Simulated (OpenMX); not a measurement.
# HPbNO4 (P1) in OpenMX: notebook, part 2 of 2

OpenMX 3.8.5. Earlier steps stand in the parts before.

**5. Single point, PBE, 14.34 Å³/atom (volume scaled by 1.02)**

HPbNO4.dat

```
System.CurrrentDirectory             ./
System.Name                          HPbNO4
DATA.PATH                            ./DFT_DATA13
level.of.stdout                      1
level.of.fileout                     0
Species.Number                       4
<Definition.of.Atomic.Species
  H   H5.0-s2                H_PBE13
  Pb  Pb8.0-s3p2d2           Pb_PBE13
  N   N6.0-s2p2              N_PBE13
  O   O6.0-s2p2              O_PBE13
Definition.of.Atomic.Species>

Atoms.Number                         7
Atoms.SpeciesAndCoordinates.Unit     FRAC
<Atoms.SpeciesAndCoordinates
    1  H     0.6151100000    0.8955900000    0.1984400000   0.500  0.500
    2  Pb    0.6459700000    0.4465100000    0.9168500000   7.000  7.000
    3  N     0.7147400000    0.2381000000    0.5005800000   2.500  2.500
    4  O     0.1695800000    0.4700700000    0.7776800000   3.000  3.000
    5  O     0.6291900000    0.9704500000    0.4984500000   3.000  3.000
    6  O     0.5642400000    0.9258300000    0.0384900000   3.000  3.000
    7  O     0.7802200000    0.4225000000    0.3195100000   3.000  3.000
Atoms.SpeciesAndCoordinates>

Atoms.UnitVectors.Unit               Ang
<Atoms.UnitVectors
     3.8826142544    0.0017917884   -0.0368222587
     0.1746792388    4.3630652074   -0.0165790760
     0.7630502125    0.8442846652    5.9155391475
Atoms.UnitVectors>

scf.XcType                           GGA-PBE
scf.SpinPolarization                 off
scf.ElectronicTemperature            580.226
scf.maxIter                          100
scf.EigenvalueSolver                 band
scf.Kgrid                            7 7 5
scf.Mixing.Type                      rmm-diisk
scf.Init.Mixing.Weight               0.05
scf.Min.Mixing.Weight                0.001
scf.Max.Mixing.Weight                0.3
scf.Mixing.History                   25
scf.Mixing.StartPulay                8
scf.criterion                        1.0e-8
MD.Type                              nomd
scf.Ngrid                            50 56 80
scf.energycutoff                     500.0
```

Launch:

```sh
openmx HPbNO4.dat -nt 1 > HPbNO4.std
```

It converged, with:

```
Free energy            : -3820.9048 eV
Largest force          : 5.305 eV/Å
Band gap on the k mesh : 0.38 eV, indirect (least direct gap 0.53 eV)
Mulliken charges       : H +0.46; Pb +0.78; N +0.38; O -0.42, -0.32, -0.54, -0.34 e
```

Caveat: the basis has few d functions beyond the semicore shells, which can make volumes several per cent too large; Mulliken charges move with the basis; spin-orbit coupling is left out, which as a rule narrows the gap of such compounds by several tenths of an eV; an odd mesh through Γ misses points on the zone boundary, where band edges often lie; the basis of atomic orbitals isn't converged, which shifts pressures, moduli and gaps; forces of over 1 eV/Å show positions far from the minimum, so gaps and moduli don't describe the material at rest.

**6. Single point, PBE, 13.50 Å³/atom (volume scaled by 0.96)**

Changes to HPbNO4.dat since step 5:

```diff
@@ -27,5 +27,5 @@
 <Atoms.UnitVectors
-     3.8826142544    0.0017917884   -0.0368222587
-     0.1746792388    4.3630652074   -0.0165790760
-     0.7630502125    0.8442846652    5.9155391475
+     3.8049410422    0.0017559430   -0.0360856151
+     0.1711847125    4.2757803866   -0.0162474051
+     0.7477850955    0.8273944212    5.7971964801
 Atoms.UnitVectors>
```

Potentials or basis: OpenMX 2013 PBE set, H5.0-s2, Pb8.0-s3p2d2, N6.0-s2p2, O6.0-s2p2, fixed grid of 50 × 56 × 80 points.

Launch:

```sh
openmx HPbNO4.dat -nt 1 > HPbNO4.std
```

Results (log left out):

```
Free energy            : -3820.4890 eV
Largest force          : 7.435 eV/Å
Band gap on the k mesh : 0.45 eV, indirect (least direct gap 0.65 eV)
Mulliken charges       : H +0.47; Pb +0.79; N +0.39; O -0.43, -0.33, -0.55, -0.34 e
```

Caveat: the basis has few d functions beyond the semicore shells, which can make volumes several per cent too large; Mulliken charges move with the basis; spin-orbit coupling is left out, which as a rule narrows the gap of such compounds by several tenths of an eV; an odd mesh through Γ misses points on the zone boundary, where band edges often lie; the basis of atomic orbitals isn't converged, which shifts pressures, moduli and gaps; forces of over 1 eV/Å show positions far from the minimum, so gaps and moduli don't describe the material at rest.

**7. Single point, PBE, 14.62 Å³/atom (volume scaled by 1.04)**

Changes to HPbNO4.dat since step 6:

```diff
@@ -27,5 +27,5 @@
 <Atoms.UnitVectors
-     3.8049410422    0.0017559430   -0.0360856151
-     0.1711847125    4.2757803866   -0.0162474051
-     0.7477850955    0.8273944212    5.7971964801
+     3.9078267417    0.0018034237   -0.0370613710
+     0.1758135513    4.3913975935   -0.0166867354
+     0.7680052229    0.8497671868    5.9539528157
 Atoms.UnitVectors>
```

Launch:

```sh
openmx HPbNO4.dat -nt 1 > HPbNO4.std
```

It converged, with:

- Free energy: -3820.9909 eV
- Largest force: 4.681 eV/Å
- Band gap on the k mesh: 0.37 eV, indirect (least direct gap 0.49 eV)
- Mulliken charges: H +0.46; Pb +0.78; N +0.38; O -0.42, -0.32, -0.54, -0.33 e

Caveat: the basis has few d functions beyond the semicore shells, which can make volumes several per cent too large; Mulliken charges move with the basis; spin-orbit coupling is left out, which as a rule narrows the gap of such compounds by several tenths of an eV; an odd mesh through Γ misses points on the zone boundary, where band edges often lie; the basis of atomic orbitals isn't converged, which shifts pressures, moduli and gaps; forces of over 1 eV/Å show positions far from the minimum, so gaps and moduli don't describe the material at rest.

**8. Single point, PBE, 13.22 Å³/atom (volume scaled by 0.94)**

Changes to HPbNO4.dat since step 7:

```diff
@@ -27,5 +27,5 @@
 <Atoms.UnitVectors
-     3.9078267417    0.0018034237   -0.0370613710
-     0.1758135513    4.3913975935   -0.0166867354
-     0.7680052229    0.8497671868    5.9539528157
+     3.7783321923    0.0017436633   -0.0358332599
+     0.1699875774    4.2458788462   -0.0161337832
+     0.7425556580    0.8216082570    5.7566553182
 Atoms.UnitVectors>
```

Launch:

```sh
openmx HPbNO4.dat -nt 1 > HPbNO4.std
```

The run converged. Its results:

| Item | Value |
| --- | --- |
| Free energy | -3820.2881 eV |
| Largest force | 8.242 eV/Å |
| Band gap on the k mesh | 0.47 eV, indirect (least direct gap 0.70 eV) |
| Mulliken charges | H +0.47; Pb +0.80; N +0.40; O -0.44, -0.34, -0.55, -0.35 e |

Caveat: the basis has few d functions beyond the semicore shells, which can make volumes several per cent too large; Mulliken charges move with the basis; spin-orbit coupling is left out, which as a rule narrows the gap of such compounds by several tenths of an eV; an odd mesh through Γ misses points on the zone boundary, where band edges often lie; the basis of atomic orbitals isn't converged, which shifts pressures, moduli and gaps; forces of over 1 eV/Å show positions far from the minimum, so gaps and moduli don't describe the material at rest.

**9. Single point, PBE, 14.90 Å³/atom (volume scaled by 1.06)**

Changes to HPbNO4.dat since step 8:

```diff
@@ -27,5 +27,5 @@
 <Atoms.UnitVectors
-     3.7783321923    0.0017436633   -0.0358332599
-     0.1699875774    4.2458788462   -0.0161337832
-     0.7425556580    0.8216082570    5.7566553182
+     3.9327180290    0.0018149108   -0.0372974370
+     0.1769334131    4.4193690330   -0.0167930232
+     0.7728971078    0.8551798626    5.9918771045
 Atoms.UnitVectors>
```

Potentials or basis: OpenMX 2013 PBE set, H5.0-s2, Pb8.0-s3p2d2, N6.0-s2p2, O6.0-s2p2, fixed grid of 50 × 56 × 80 points.

Launch:

```sh
openmx HPbNO4.dat -nt 1 > HPbNO4.std
```

The run converged. Its results:

```yaml
Free_energy: -3821.0549 eV
Largest_force: 4.094 eV/Å
Band_gap_on_the_k_mesh: 0.35 eV, indirect (least direct gap 0.46 eV)
Mulliken_charges: H +0.45; Pb +0.77; N +0.37; O -0.41, -0.32, -0.54, -0.33 e
```

Caveat: the basis has few d functions beyond the semicore shells, which can make volumes several per cent too large; Mulliken charges move with the basis; spin-orbit coupling is left out, which as a rule narrows the gap of such compounds by several tenths of an eV; an odd mesh through Γ misses points on the zone boundary, where band edges often lie; the basis of atomic orbitals isn't converged, which shifts pressures, moduli and gaps; forces of over 1 eV/Å show positions far from the minimum, so gaps and moduli don't describe the material at rest.

**10. Equation of state, PBE**

Potentials or basis: OpenMX 2013 PBE set, H5.0-s2, Pb8.0-s3p2d2, N6.0-s2p2, O6.0-s2p2, fixed grid of 50 × 56 × 80 points.

This step only gathers the single runs of the series.

Results:

| Item | Value |
| --- | --- |
| Equilibrium volume | 15.78 Å³/atom (rough: see the caveat) |
| Bulk modulus at fixed shape and positions | 67 GPa (rough) |

Energy against volume, from the lowest point:
```tsv
volume (Å³/atom)	energy (meV/atom)
13.215	109.54
13.496	80.85
13.778	56.91
14.059	37.24
14.340	21.45
14.621	9.14
14.902	0.00
```

Caveat: the basis has few d functions beyond the semicore shells, which can make volumes several per cent too large; the minimum lies near or beyond the end of the volumes run; volumes in these bases differ from converged ones by about 1 %, for some elements by several; the cell was scaled at fixed shape and fractional positions, which overstates the stiffness of a crystal with free parameters, most of all of layers and chains; the basis of atomic orbitals isn't converged, which shifts pressures, moduli and gaps.
